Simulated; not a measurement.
**Sr2Cl3: which structure is lowest**

2 trial structures of Sr2Cl3 are relaxed, then compared.

Computed with an electronic-structure code (DFT PBE, scalar-relativistic, plane waves, PAW, unless a step's input says otherwise).

### Step 1. The structure to begin with

The structure is trigonal, space group R-3m (No. 166). Conventional cell: a = 4.164 Å, b = 4.164 Å, c = 28.952 Å, α = 90.00°, β = 90.00°, γ = 120.00°. Around Sr (site symmetry 3m) lie 6 Cl at 2.92 to 3.08 Å. Cl (site symmetry -3m) has 6 Sr at 3.08 Å as nearest neighbours. Cl (site symmetry 3m) has 3 Sr at 2.92 Å as nearest neighbours.

Structure file:

```cif
data_structure
_symmetry_space_group_name_H-M 'P 1'
_symmetry_Int_Tables_number 1
_cell_length_a 9.9455
_cell_length_b 9.9455
_cell_length_c 9.9455
_cell_angle_alpha 24.166
_cell_angle_beta 24.166
_cell_angle_gamma 24.166
_cell_volume 144.90
loop_
_atom_site_label
_atom_site_type_symbol
_atom_site_fract_x
_atom_site_fract_y
_atom_site_fract_z
_atom_site_occupancy
Sr1 Sr 0.40000 0.40000 0.40000 1
Sr2 Sr 0.60000 0.60000 0.60000 1
Cl1 Cl 0.00000 0.00000 0.00000 1
Cl2 Cl 0.20950 0.20950 0.20950 1
Cl3 Cl 0.79050 0.79050 0.79050 1
```

This is candidate A: tetradymite type (R-3m, No. 166).

### Step 2. Probe: one point at the start (candidate A)

Contents of input.yaml:

```yaml
crystal:
  lattice:
    - [2.0818911518, 1.2019804169, 9.6506215394]
    - [-2.0818911518, 1.2019804169, 9.6506215394]
    - [0.0, -2.4039608337, 9.6506215394]
  atoms:
    - { symbol: Sr, position: [0.4, 0.4, 0.4] }
    - { symbol: Sr, position: [0.6, 0.6, 0.6] }
    - { symbol: Cl, position: [0.0, 0.0, 0.0] }
    - { symbol: Cl, position: [0.2095, 0.2095, 0.2095] }
    - { symbol: Cl, position: [0.7905, 0.7905, 0.7905] }
basis:
  ecutwfc: 420
kpoints:
  mp_grid: { grid: [6, 6, 6] }
hamiltonian:
  xc: pbe
scf:
  occupations: { method: gaussian, width: 0.1 }
  lower_state_search: "off"
output:
  forces: true
  stress: true
  eigenvalues: true
```

Launch:

```
> dft run input.yaml --threads 1 --pin off --max-ram 2560MiB --backend cpu --events-out ev --progress --plain --runs-dir out
```

Standard output (excerpt; [...] marks lines left out):

```text
[...]
SCF converged after 8 iterations
Free energy (F): -10336.770616 eV
[...]
E sigma→0 (E₀):  -10336.758933 eV
Entropy (-TS):   -0.023367 eV (-4.673 meV/atom)
Fermi energy:    7.911853 eV
[...]
--- Forces (eV/Å), atoms counted from 1 ---
  atom   1  Sr     0.00000000     0.00000000     0.18781036
  atom   2  Sr     0.00000000    -0.00000000    -0.18781036
  atom   3  Cl    -0.00000000     0.00000000    -0.00000000
  atom   4  Cl     0.00000000     0.00000000     0.69373789
  atom   5  Cl     0.00000000    -0.00000000    -0.69373789
[...]
--- Stress (GPa, compression-positive) ---
        1.799132       0.000000       0.000000
        0.000000       1.799132      -0.000000
        0.000000      -0.000000      -1.215241
  P = ⅓ Tr σ = 0.7943 GPa (7.943 kbar)
--- Band table (eV; the first three rows and the last of 32) ---
  k-point 0: bands = ["-29.3114", "-29.3072", "-11.8741", "-11.4458", "-11.2737", "-11.2737", "-11.2708", "-11.2708", "-10.4480", "-9.0967", "-8.8057", "0.4033", "1.2481", "1.2481", "1.7471", "2.6871", "2.6871", "3.0110", "3.0110", "3.0336", "7.1932", "8.4216", "9.2600", "9.3505", [...]
[...]
```

It took 3.7 s on 1 thread of Intel Xeon 6975P-C (Granite Rapids), shared host; peak memory 0.46 GiB.

Read-out: pressure 0.8 GPa, largest force 0.69 eV/Å, gap on this mesh none (metal). Stress or forces are large, so a loose relaxation on a coarse mesh comes first.

### Step 3. A loose first relaxation (candidate A)

input.yaml, as its differences from that of step 2:

```diff
@@ -24 +24,6 @@
   eigenvalues: true
+relax:
+  adjacent_minimum: "off"
+  f_tol: 0.04
+  max_steps: 70
+  cell: { stress_tol: 0.4 }
```

Launch:

```
> dft run input.yaml --threads 1 --pin off --max-ram 2560MiB --backend cpu --events-out ev --progress --plain --runs-dir out
```

Standard output:

```text
Warning: RAYON_NUM_THREADS=1 ignored (pool sized by the plan → 1); use --threads N
basis.fft_grid_basis auto: the FFT boxes are laid along the combinations [[1, 0, -1], [0, 1, -1], [0, 0, 1]] of the cell's own vectors, 4.164, 4.164 and 9.946 Å long. The dense box has 30×30×72 points. Along the cell's own vectors, as sized, it would have 72×72×72, 5.76 times as many. Of the 12 symmetry operations that the crystal satisfies within crystal.symmetry.tolerance (time reversal apart; of a slab, those that keep its plane) the dense box along the cell's own vectors carries 12, and the one as laid loses 8 of those. basis.fft_grid_basis: typed keeps the cell's own vectors: state it where this run's energies or levels are differenced outside the engine with another run's, or held beside a run that keeps those vectors.
Engine: dft, x86_64-unknown-linux-gnu
Pseudopotentials: kind: paw
Pseudopotential: Sr, paw, valence charge 10, recommended cutoff 420 eV (normal), Sr.paw
Pseudopotential: Cl, paw, valence charge 7, recommended cutoff 420 eV (normal), Cl.paw
Functional definition: PBE
  parameter kappa = 0.804
  parameter beta = 0.06672455060314922
  exchange = pbe_x(kappa = kappa, mu = beta*pi^2/3)
  correlation = pbe_c(beta = beta)
Crystal: 5 atoms, lattice volume = 144.898 Å³
Basis set: ecut = 420 eV, 2799 PW (Γ), FFT grids on a1−a3, a2−a3, a3, exchange–correlation on 60×60×144 points (8 copies of the dense FFT grid, shifted against one another)
Bands: 26, of which v1, the nominal top of the filled ones, is band 21 counted from 1 (20 counted from 0)
Symmetry: 12 space group operations
Space group: R-3m (ITA 166), of the structure as read, at distance tolerance 5.3e-5 Å
k-points: 32 of 216
Non-local potential: Sr, projectors of the file, l = 0: 3, l = 1: 2, l = 2: 2
Non-local potential: Cl, projectors of the file, l = 0: 2, l = 1: 2, l = 2: 2
PAW form: soft (Blöchl's): semilocal exchange-correlation on the pseudo side does not see the compensation charge
PAW one-centre angular grid: Sr, 110 points (default); XC on 64 Gauss nodes
PAW one-centre angular grid: Cl, 110 points (default); XC on 64 Gauss nodes
Initial density: superposition of atomic densities (neutral atoms: chi_scale 0, normalization atom), corrected by the library's trained network
Initial wavefunctions: pseudopotential atomic-orbital guess
Functional: x = pbe(κ = 0.804, μ = 0.2195149727645171), c = pbe(β = 0.06672455060314922)
SCF iter   1: F=—  HF=-10336.778523 eV  |F-HF|=—  |Δ(HF+E_count)|=         —  Δρ=2.97e-3  dr2=4.16e-2  ethr=1.77e-3  ⟨swp⟩=11.4  Hψ=5433  notcnv=0
preconditioner: auto → LDOS  [metal: Δε(μ)=0.003 eV  Ē_g=7.346 eV  σ=0.100 eV  W_gap=0.02  n_scr=30 (ndim 8)  ℏωp=13.4 eV  f_vac=0.020  D(μ)=4.62/eV (n_scr^D=36)  β→1.0]
SCF iter   2: F=—  HF=-10336.770054 eV  |F-HF|=—  |Δ(HF+E_count)|=   8.47e-3  Δρ=1.99e-3  dr2=6.25e-3  ethr=1.01e-4  ⟨swp⟩=2.2  Hψ=1618  notcnv=0  defer=10
SCF iter   3: F=—  HF=-10336.770684 eV  |F-HF|=—  |Δ(HF+E_count)|=   6.31e-4  Δρ=6.29e-4  dr2=2.31e-3  ethr=1.52e-5  ⟨swp⟩=2.0  Hψ=1220  notcnv=0  defer=10
SCF iter   4: F=—  HF=-10336.770718 eV  |F-HF|=—  |Δ(HF+E_count)|=   3.39e-5  Δρ=3.97e-4  dr2=6.76e-4  ethr=5.64e-6  ⟨swp⟩=2.0  Hψ=1021  notcnv=0  defer=10
SCF iter   5: F=—  HF=-10336.770601 eV  |F-HF|=—  |Δ(HF+E_count)|=   1.17e-4  Δρ=1.19e-4  dr2=5.89e-5  ethr=1.65e-6  ⟨swp⟩=2.0  Hψ=1114  notcnv=0  defer=10
SCF iter   6: F=—  HF=-10336.770615 eV  |F-HF|=—  |Δ(HF+E_count)|=   1.37e-5  Δρ=3.40e-5  dr2=2.27e-6  ethr=1.44e-7  ⟨swp⟩=2.4  Hψ=1235  notcnv=0  defer=9
SCF iter   7: F=—  HF=-10336.770616 eV  |F-HF|=—  |Δ(HF+E_count)|=   9.44e-7  Δρ=1.14e-5  dr2=2.50e-7  ethr=5.54e-9  ⟨swp⟩=2.0  Hψ=1410  notcnv=0  defer=8
SCF iter   8: F=-10336.770616 eV  HF=-10336.770616 eV  |F-HF|=4.19e-9  |Δ(HF+E_count)|=   1.76e-7  Δρ=3.50e-6  dr2=3.53e-8  ethr=2.44e-10  ⟨swp⟩=11.0  Hψ=4506  notcnv=0
SCF 1 converged in 8 iterations: F = -10336.770616 eV  dr2 = 3.53e-8
relax step   1: F+E_penalty+E_count = -10336.77061591 eV  Δ(F+E_penalty+E_count) = +0.000e0 eV  max|allowed force component| = 6.937e-1 eV/Å  Δτ_max = 0.0000 Å  P = +0.794 GPa  Ω = 144.898 Å³  (8 SCF iters, dr2 threshold 1.00e-7 eV, accepted)
Crystal: 5 atoms, lattice volume = 151.188 Å³
Basis set: ecut = 420 eV, 2929 PW (Γ), FFT grids on a1−a3, a2−a3, a3, exchange–correlation on 60×60×144 points (8 copies of the dense FFT grid, shifted against one another)
Initial density: handed on by an earlier stage of this run
Initial wavefunctions: those handed on with the density
iter 1 solved again at ethr=4.90e-4 eV; its pass at ethr=3.10e-3 eV (dr2=2.01e-1 eV) is discarded
SCF iter   1: F=—  HF=-10337.109207 eV  |F-HF|=—  |Δ(HF+E_count)|=         —  Δρ=8.22e-3  dr2=2.03e-1  ethr=4.90e-4  ⟨swp⟩=1.0  Hψ=5936  notcnv=0
preconditioner: auto → LDOS  [insulator: Δε(μ)=0.119 eV  Ē_g=7.546 eV  σ=0.100 eV  W_gap=0.55  n_scr=30 (ndim 8)  ℏωp=13.2 eV  f_vac=0.051  D(μ)=2.65/eV (n_scr^D=16)  ε∞_Penn≈4.0  β→1.0]
SCF iter   2: F=—  HF=-10337.085669 eV  |F-HF|=—  |Δ(HF+E_count)|=   2.35e-2  Δρ=7.43e-3  dr2=1.40e-1  ethr=4.90e-4  ⟨swp⟩=3.1  Hψ=1552  notcnv=0  defer=1
SCF iter   3: F=—  HF=-10337.044785 eV  |F-HF|=—  |Δ(HF+E_count)|=   4.09e-2  Δρ=1.18e-3  dr2=6.33e-3  ethr=3.41e-4  ⟨swp⟩=2.2  Hψ=1430  notcnv=0  defer=13
SCF iter   4: F=—  HF=-10337.044224 eV  |F-HF|=—  |Δ(HF+E_count)|=   5.61e-4  Δρ=4.07e-4  dr2=1.06e-3  ethr=1.54e-5  ⟨swp⟩=2.3  Hψ=1174  notcnv=0  defer=13
SCF iter   5: F=—  HF=-10337.044201 eV  |F-HF|=—  |Δ(HF+E_count)|=   2.30e-5  Δρ=1.56e-4  dr2=5.57e-5  ethr=2.60e-6  ⟨swp⟩=2.5  Hψ=1343  notcnv=0  defer=13
SCF iter   6: F=—  HF=-10337.044209 eV  |F-HF|=—  |Δ(HF+E_count)|=   8.29e-6  Δρ=6.25e-5  dr2=7.71e-6  ethr=1.36e-7  ⟨swp⟩=2.0  Hψ=1431  notcnv=0  defer=17
SCF iter   7: F=-10337.044211 eV  HF=-10337.044211 eV  |F-HF|=1.93e-7  |Δ(HF+E_count)|=   2.12e-6  Δρ=1.50e-5  dr2=4.53e-7  ethr=1.22e-9  ⟨swp⟩=10.8  Hψ=5229  notcnv=0
SCF 2 converged in 7 iterations: F = -10337.044211 eV  dr2 = 4.53e-7
relax step   2: F+E_penalty+E_count = -10337.04421139 eV  Δ(F+E_penalty+E_count) = -2.736e-1 eV  max|allowed force component| = 1.251e-1 eV/Å  Δτ_max = 0.1953 Å  P = +1.068 GPa  Ω = 151.188 Å³  energy of the carried Pulay correction = -8.927e-5 eV  (7 SCF iters, dr2 threshold 5.00e-7 eV, accepted)
Crystal: 5 atoms, lattice volume = 158.021 Å³
Basis set: ecut = 420 eV, 3091 PW (Γ), FFT grids on a1−a3, a2−a3, a3, exchange–correlation on 60×60×144 points (8 copies of the dense FFT grid, shifted against one another)
iter 1 solved again at ethr=2.76e-4 eV; its pass at ethr=3.10e-3 eV (dr2=1.13e-1 eV) is discarded
SCF iter   1: F=—  HF=-10337.171404 eV  |F-HF|=—  |Δ(HF+E_count)|=         —  Δρ=6.27e-3  dr2=1.15e-1  ethr=2.76e-4  ⟨swp⟩=1.1  Hψ=5847  notcnv=0
preconditioner: auto → LDOS  [insulator: Δε(μ)=0.171 eV  Ē_g=7.535 eV  σ=0.100 eV  W_gap=0.62  n_scr=30 (ndim 8)  ℏωp=12.9 eV  f_vac=0.086  D(μ)=2.23/eV (n_scr^D=4)  ε∞_Penn≈3.9  β→1.0]
SCF iter   2: F=—  HF=-10337.158863 eV  |F-HF|=—  |Δ(HF+E_count)|=   1.25e-2  Δρ=5.70e-3  dr2=8.15e-2  ethr=2.76e-4  ⟨swp⟩=3.1  Hψ=1706  notcnv=0
SCF iter   3: F=—  HF=-10337.132701 eV  |F-HF|=—  |Δ(HF+E_count)|=   2.62e-2  Δρ=6.85e-4  dr2=1.01e-3  ethr=1.99e-4  ⟨swp⟩=2.0  Hψ=1309  notcnv=0
SCF iter   4: F=—  HF=-10337.132817 eV  |F-HF|=—  |Δ(HF+E_count)|=   1.15e-4  Δρ=2.26e-4  dr2=1.64e-4  ethr=2.46e-6  ⟨swp⟩=2.0  Hψ=1424  notcnv=0
SCF iter   5: F=—  HF=-10337.132809 eV  |F-HF|=—  |Δ(HF+E_count)|=   7.56e-6  Δρ=7.36e-5  dr2=1.27e-5  ethr=4.01e-7  ⟨swp⟩=2.0  Hψ=1391  notcnv=0
SCF iter   6: F=—  HF=-10337.132816 eV  |F-HF|=—  |Δ(HF+E_count)|=   7.33e-6  Δρ=2.03e-5  dr2=8.16e-7  ethr=3.09e-8  ⟨swp⟩=2.5  Hψ=1366  notcnv=0
SCF iter   7: F=-10337.132817 eV  HF=-10337.132817 eV  |F-HF|=6.59e-8  |Δ(HF+E_count)|=   6.00e-7  Δρ=7.11e-6  dr2=1.25e-7  ethr=1.22e-9  ⟨swp⟩=8.5  Hψ=4060  notcnv=0
SCF 3 converged in 7 iterations: F = -10337.132817 eV  dr2 = 1.25e-7
relax step   3: F+E_penalty+E_count = -10337.13281683 eV  Δ(F+E_penalty+E_count) = -8.861e-2 eV  max|allowed force component| = 8.724e-3 eV/Å  Δτ_max = 0.1450 Å  P = +0.582 GPa  Ω = 158.021 Å³  energy of the carried Pulay correction = -1.821e-4 eV  (7 SCF iters, dr2 threshold 5.00e-7 eV, accepted)
Crystal: 5 atoms, lattice volume = 161.928 Å³
Basis set: ecut = 420 eV, 3157 PW (Γ), FFT grids on a1−a3, a2−a3, a3, exchange–correlation on 60×60×144 points (8 copies of the dense FFT grid, shifted against one another)
iter 1 solved again at ethr=3.68e-5 eV; its pass at ethr=3.10e-3 eV (dr2=1.51e-2 eV) is discarded
SCF iter   1: F=—  HF=-10337.145577 eV  |F-HF|=—  |Δ(HF+E_count)|=         —  Δρ=1.53e-3  dr2=1.52e-2  ethr=3.68e-5  ⟨swp⟩=1.1  Hψ=4869  notcnv=0
preconditioner: auto → LDOS  [insulator: Δε(μ)=0.156 eV  Ē_g=7.483 eV  σ=0.100 eV  W_gap=0.60  n_scr=30 (ndim 8)  ℏωp=12.7 eV  f_vac=0.093  D(μ)=2.33/eV (n_scr^D=4)  ε∞_Penn≈3.9  β→1.0]
SCF iter   2: F=—  HF=-10337.142616 eV  |F-HF|=—  |Δ(HF+E_count)|=   2.96e-3  Δρ=1.57e-3  dr2=6.20e-3  ethr=3.68e-5  ⟨swp⟩=2.0  Hψ=1150  notcnv=0
SCF iter   3: F=—  HF=-10337.141031 eV  |F-HF|=—  |Δ(HF+E_count)|=   1.58e-3  Δρ=3.33e-4  dr2=3.77e-4  ethr=1.51e-5  ⟨swp⟩=2.0  Hψ=1206  notcnv=0
SCF iter   4: F=—  HF=-10337.141019 eV  |F-HF|=—  |Δ(HF+E_count)|=   1.22e-5  Δρ=1.12e-4  dr2=4.92e-5  ethr=9.20e-7  ⟨swp⟩=2.0  Hψ=1046  notcnv=0
SCF iter   5: F=—  HF=-10337.141020 eV  |F-HF|=—  |Δ(HF+E_count)|=   9.03e-7  Δρ=3.84e-5  dr2=5.07e-6  ethr=1.20e-7  ⟨swp⟩=2.6  Hψ=1330  notcnv=0
SCF iter   6: F=-10337.141022 eV  HF=-10337.141022 eV  |F-HF|=7.66e-9  |Δ(HF+E_count)|=   1.61e-6  Δρ=1.13e-5  dr2=4.35e-7  ethr=1.22e-9  ⟨swp⟩=7.0  Hψ=4819  notcnv=0
SCF 4 converged in 6 iterations: F = -10337.141022 eV  dr2 = 4.35e-7
relax step   4: F+E_penalty+E_count = -10337.14102160 eV  Δ(F+E_penalty+E_count) = -8.205e-3 eV  max|allowed force component| = 1.601e-2 eV/Å  Δτ_max = 0.0255 Å  P = +0.104 GPa  Ω = 161.928 Å³  energy of the carried Pulay correction = -2.333e-4 eV  (6 SCF iters, dr2 threshold 5.00e-7 eV, accepted)
Basis set: ecut = 420 eV, 3157 PW (Γ), FFT grids on a1−a3, a2−a3, a3, exchange–correlation on 64×64×144 points (8 copies of the dense FFT grid, shifted against one another)
Initial wavefunctions: pseudopotential atomic-orbital guess (no wavefunctions were taken with the density)
iter 1 solved again at ethr=1.32e-7 eV; its pass at ethr=3.10e-3 eV (dr2=5.42e-5 eV) is discarded
SCF iter   1: F=—  HF=-10337.141524 eV  |F-HF|=—  |Δ(HF+E_count)|=         —  Δρ=1.01e-4  dr2=2.14e-6  ethr=1.32e-7  ⟨swp⟩=5.2  Hψ=8698  notcnv=0
preconditioner: auto → LDOS  [insulator: Δε(μ)=0.162 eV  Ē_g=7.439 eV  σ=0.100 eV  W_gap=0.62  n_scr=30 (ndim 8)  ℏωp=12.7 eV  f_vac=0.087  D(μ)=2.34/eV (n_scr^D=4)  ε∞_Penn≈3.9  β→1.0]
SCF iter   2: F=—  HF=-10337.141894 eV  |F-HF|=—  |Δ(HF+E_count)|=   3.71e-4  Δρ=8.94e-6  dr2=2.30e-7  ethr=5.21e-9  ⟨swp⟩=2.0  Hψ=1450  notcnv=0
SCF iter   3: F=—  HF=-10337.141894 eV  |F-HF|=—  |Δ(HF+E_count)|=   9.68e-9  Δρ=5.18e-6  dr2=6.30e-8  ethr=5.60e-10  ⟨swp⟩=2.0  Hψ=1401  notcnv=0
SCF iter   4: F=—  HF=-10337.141894 eV  |F-HF|=—  |Δ(HF+E_count)|=   1.00e-8  Δρ=1.78e-6  dr2=1.47e-8  ethr=1.54e-10  ⟨swp⟩=2.0  Hψ=1226  notcnv=0
SCF iter   5: F=-10337.141894 eV  HF=-10337.141894 eV  |F-HF|=1.46e-9  |Δ(HF+E_count)|=   1.78e-9  Δρ=9.37e-7  dr2=2.49e-9  ethr=7.80e-12  ⟨swp⟩=4.9  Hψ=3929  notcnv=0
SCF 5 converged in 5 iterations: F = -10337.141894 eV  dr2 = 2.49e-9
relax step   5: F+E_penalty+E_count = -10337.14189437 eV  Δ(F+E_penalty+E_count) = -8.728e-4 eV  max|allowed force component| = 1.603e-2 eV/Å  Δτ_max = 0.0000 Å  P = +0.113 GPa  Ω = 161.928 Å³  stress off target by 2.27e-1 GPa  SCF on the basis re-selected at this cell (its energy is not comparable with the rows above)  (5 SCF iters)
basis re-selected at this cell: Δ(F+E_penalty+E_count) = -8.728e-4 eV, ΔP = +0.009 GPa vs the last step (what re-selecting the basis moved, of the pressure what is left beyond the Pulay correction that the steps carried, after the strain that the cell walked since its last selection, with what the two solves' SCF thresholds leave and, on support functions, any second-order correction that the steps lacked; it is no measure of the basis error at this ecutwfc). The dense FFT grid was sized anew with the basis: this SCF ran on 32×32×72 points, the steps before it on 30×30×72, so part of this shift can come from that change (see relax.cell in the input reference). This SCF's stress stands 2.27e-1 GPa from its target on what of the cell is left free (relax.cell.stress_tol is 4.00e-1 GPa) and its largest allowed force component is 1.60e-2 eV/Å (relax.f_tol is 4.00e-2 eV/Å): within both
SCF converged after 5 iterations
Free energy (F): -10337.141894 eV
Harris-Foulkes:  -10337.141894 eV  (|F-HF|=1.46e-9)
Internal energy: -10337.130207 eV  (E = F + TS)
E sigma→0 (E₀):  -10337.136051 eV
Entropy (-TS):   -0.011687 eV (-2.337 meV/atom)
Fermi energy:    7.228355 eV
--- Per-component energies (eV) ---
  E_band       = -311.509354
  E_kinetic    = 973.639770
  E_local      = -2380.618864  (includes V_loc(G=0)·N_el)
  E_nonlocal   = 488.776914
  E_hartree    = 684.738334
  E_xc         = -668.901133
  E_vxc        = -691.258409  (∫ρ·V_xc dr)
  E_paw        = -7366.938381  (= ΣΔE_a)
  E_vpaw       = -71.525771  (= ΣTr[D̂ρ^β])
  E_aug_tail   = 0.000268  (compensation charges beyond the density's cutoff)
  E_ewald      = -2067.827114
  E_smearing   = -0.011687  (= −TS)
  E_closure    = 0.000000  (closes the sum)
  Σ components = -10337.141894   (vs F -10337.141894, Δ=0.00e0)
--- Forces (eV/Å), atoms counted from 1 ---
  atom   1  Sr     0.00000000    -0.00000000    -0.01161724
  atom   2  Sr     0.00000000     0.00000000     0.01161724
  atom   3  Cl    -0.00000000     0.00000000    -0.00000000
  atom   4  Cl    -0.00000000     0.00000000     0.01603363
  atom   5  Cl     0.00000000    -0.00000000    -0.01603363
  max |Σ_I F_I| component: 6.94e-18 eV/Å
--- Stress (GPa, compression-positive) ---
        0.055798       0.000000       0.000000
        0.000000       0.055798       0.000000
        0.000000       0.000000       0.227006
  P = ⅓ Tr σ = 0.1129 GPa (1.129 kbar)
--- Band table (eV; the first three rows and the last of 32) ---
  k-point 0: bands = ["-30.3617", "-30.3553", "-12.6821", "-12.4360", "-12.3660", "-12.3660", "-12.3562", "-12.3562", "-11.1758", "-10.2819", "-10.2529", "-0.0986", "0.3595", "0.3595", "0.8790", "1.1860", "1.1860", "1.4308", "1.4308", "1.7781", "6.2270", "8.0790", "8.1326", "8.1326", "9.0113", "9.2173"]
  k-point 1: bands = ["-30.3597", "-30.3542", "-12.6387", "-12.4994", "-12.4655", "-12.3775", "-12.3606", "-12.3587", "-11.0922", "-10.2847", "-10.2179", "-0.0793", "0.2082", "0.3681", "1.0654", "1.1677", "1.2114", "1.2321", "1.3745", "1.6871", "6.7513", "7.7795", "8.0983", "8.4445", "9.0282", "9.1828"]
  k-point 2: bands = ["-30.3556", "-30.3520", "-12.7237", "-12.5791", "-12.4773", "-12.3978", "-12.3720", "-12.3488", "-11.0626", "-10.2184", "-10.1595", "-0.0952", "0.0645", "0.3776", "0.8357", "1.1171", "1.2043", "1.3346", "1.3947", "1.5786", "7.0433", "8.2035", "8.3023", "8.7439", "9.1872", "9.2107"]
  k-point 31: bands = ["-30.3616", "-30.3554", "-12.6765", "-12.4446", "-12.3661", "-12.3661", "-12.3561", "-12.3561", "-11.1651", "-10.3433", "-10.1991", "-0.1593", "0.3516", "0.3516", "1.2436", "1.2762", "1.2762", "1.3462", "1.3462", "1.4205", "6.6177", "7.9136", "8.0684", "8.0684", "8.4183", "9.1516"]
--- Relaxed structure (4 steps of the walk, 4 accepted, 1 SCFs on fresh bases) ---
  F+E_penalty+E_count = -10337.14189437 eV   max|allowed force component| = 1.603e-2 eV/Å   (the final SCF, on the basis selected at the relaxed cell)
  cell:  # Å, volume = 161.9281 Å³
    - [2.249522700243144, 1.2987625365495055, 9.237425451515639]
    - [-2.249522700243144, 1.2987625365495055, 9.237425451515639]
    - [-1.0058152591127988e-33, -2.597525073051153, 9.237425451522368]
  atoms:
    - { symbol: Sr, position: [0.39642281758390235, 0.39642281758390235, 0.3964228175839023] }
    - { symbol: Sr, position: [0.6035771824160978, 0.6035771824160978, 0.6035771824160977] }
    - { symbol: Cl, position: [1.6776901235332026e-19, 1.6776901235332039e-19, 1.67769012348409e-19] }
    - { symbol: Cl, position: [0.22213261792399297, 0.22213261792399297, 0.2221326179239929] }
    - { symbol: Cl, position: [0.7778673820760074, 0.7778673820760074, 0.7778673820760071] }
```

Wall time 20 s (1 thread of Intel Xeon 6975P-C (Granite Rapids), shared host); peak memory 0.49 GiB.

Step by step:

| step | energy from step 1 (eV/cell) | largest force component (eV/Å) | pressure (GPa) | volume (Å³) |
| --- | --- | --- | --- | --- |
| 1 | 0.0000 | 0.6937 | 0.79 | 144.90 |
| 2 | -0.2736 | 0.1251 | 1.07 | 151.19 |
| 3 | -0.3622 | 0.0087 | 0.58 | 158.02 |
| 4 | -0.3704 | 0.0160 | 0.10 | 161.93 |
| 5 | -0.3713 | 0.0160 | 0.11 | 161.93 |

Step 1 is the start. Step 5 repeats the geometry before it on a plane-wave basis chosen anew for that cell, so its energy need not be comparable with the rows above.

Lengths and angles in the start's conventional setting:

|  | before | after | change |
| --- | --- | --- | --- |
| a (Å) | 4.164 | 4.499 | +8.1 % |
| b (Å) | 4.164 | 4.499 | +8.1 % |
| c (Å) | 28.952 | 27.712 | -4.3 % |
| volume (Å³/atom) | 28.98 | 32.39 | +11.8 % |
| shortest distance (Å) | 2.919 | 2.920 | 0.0 % |
| space group (0.01 Å) | R-3m | R-3m | same |

The run keeps the 12 symmetry operations of the start, so it could not have lowered the symmetry.

(Continued in part 2 of 4.)
